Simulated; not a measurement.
**Hf2Si: from a guess to a relaxed structure**

Where does this trial cell of Hf2Si go when cell and atoms are let free?

Method: DFT PBE, scalar-relativistic, plane waves, PAW.

## (1) The structure to begin with

It takes space group Fd-3m (No. 227, cubic). Conventional cell: a = 7.714 Å, b = 7.714 Å, c = 7.714 Å, α = 90.00°, β = 90.00°, γ = 90.00°. Around Hf (site symmetry -3m) lie 2 Si at 1.67 Å. Si (site symmetry -43m) has 4 Hf at 1.67 Å as nearest neighbours.

As a file:

```cif
data_structure
_symmetry_space_group_name_H-M 'Fd-3m:1'
_symmetry_Int_Tables_number 227
_cell_length_a 7.7139
_cell_length_b 7.7139
_cell_length_c 7.7139
_cell_angle_alpha 90.000
_cell_angle_beta 90.000
_cell_angle_gamma 90.000
_cell_volume 459.00
loop_
_atom_site_label
_atom_site_type_symbol
_atom_site_symmetry_multiplicity
_atom_site_Wyckoff_symbol
_atom_site_fract_x
_atom_site_fract_y
_atom_site_fract_z
_atom_site_occupancy
Hf1 Hf 16 c 0.12500 0.12500 0.12500 1
Si1 Si 8 a 0.25000 0.25000 0.25000 1
```

A structure generator made this guess: random cell by space group and Wyckoff sites (Fd-3m, No. 227). Lengths come from tabulated atomic sizes and are only a guess.

## (2) A first look at the guess

File input.yaml:

```yaml
crystal:
  lattice:
    - [0.0, 3.85693324, 3.85693324]
    - [3.85693324, 0.0, 3.85693324]
    - [3.85693324, 3.85693324, 0.0]
  atoms:
    - { symbol: Hf, position: [0.625, 0.625, 0.625] }
    - { symbol: Hf, position: [0.625, 0.625, 0.125] }
    - { symbol: Hf, position: [0.625, 0.125, 0.625] }
    - { symbol: Hf, position: [0.125, 0.625, 0.625] }
    - { symbol: Si, position: [0.75, 0.75, 0.75] }
    - { symbol: Si, position: [0.5, 0.5, 0.5] }
basis:
  ecutwfc: 420
kpoints:
  mp_grid: { grid: [4, 4, 4] }
hamiltonian:
  xc: pbe
scf:
  occupations: { method: gaussian, width: 0.1 }
  lower_state_search: "off"
output:
  forces: true
  stress: true
  eigenvalues: true
```

Launch:

```console
dft run input.yaml --threads 1 --pin off --max-ram 2560MiB --backend cpu --events-out ev --progress --plain --runs-dir out
```

The program printed, shortened:

```text
Warning: RAYON_NUM_THREADS=1 ignored (pool sized by the plan → 1); use --threads N
[...]
Pseudopotentials: kind: paw
Pseudopotential: Hf, paw, valence charge 26, recommended cutoff 420 eV (normal), Hf.paw
Pseudopotential: Si, paw, valence charge 4, recommended cutoff 420 eV (normal), Si.paw
Functional definition: PBE
[...]
Crystal: 6 atoms, lattice volume = 114.751 Å³
Basis set: ecut = 420 eV, 2229 PW (Γ), exchange–correlation on 80×80×80 points (8 copies of the dense FFT grid, shifted against one another)
Bands: 68, of which v1, the nominal top of the filled ones, is band 56 counted from 1 (55 counted from 0)
Symmetry: 48 space group operations
Space group: Fd-3m (ITA 227), of the structure as read, at distance tolerance 4.9e-5 Å
[...]
SCF converged after 8 iterations
Free energy (F): -64074.541995 eV
[...]
E sigma→0 (E₀):  -64074.529711 eV
Entropy (-TS):   -0.024569 eV (-4.095 meV/atom)
Fermi energy:    16.345579 eV
[...]
--- Forces (eV/Å), atoms counted from 1 ---
  atom   1  Hf     0.00000000    -0.00000000     0.00000000
  atom   2  Hf     0.00000000    -0.00000000    -0.00000000
  atom   3  Hf     0.00000000    -0.00000000     0.00000000
  atom   4  Hf     0.00000000     0.00000000    -0.00000000
  atom   5  Si     0.00000000    -0.00000000     0.00000000
  atom   6  Si     0.00000000    -0.00000000     0.00000000
[...]
--- Stress (GPa, compression-positive) ---
      211.214008       0.000000      -0.000000
        0.000000     211.214008       0.000000
        0.000000       0.000000     211.214008
  P = ⅓ Tr σ = 211.2140 GPa (2112.140 kbar)
--- Band table (eV; the first three rows and the last of 8) ---
[...]
```

Wall time 1.7 s (1 thread of AMD EPYC 9R45 (Zen 5), shared host); peak memory 0.46 GiB.

Read-out: pressure 211.2 GPa, largest force 0.00 eV/Å, gap on this mesh none (metal). A cheap, loose relaxation comes first.

[end of part 1 of 3]
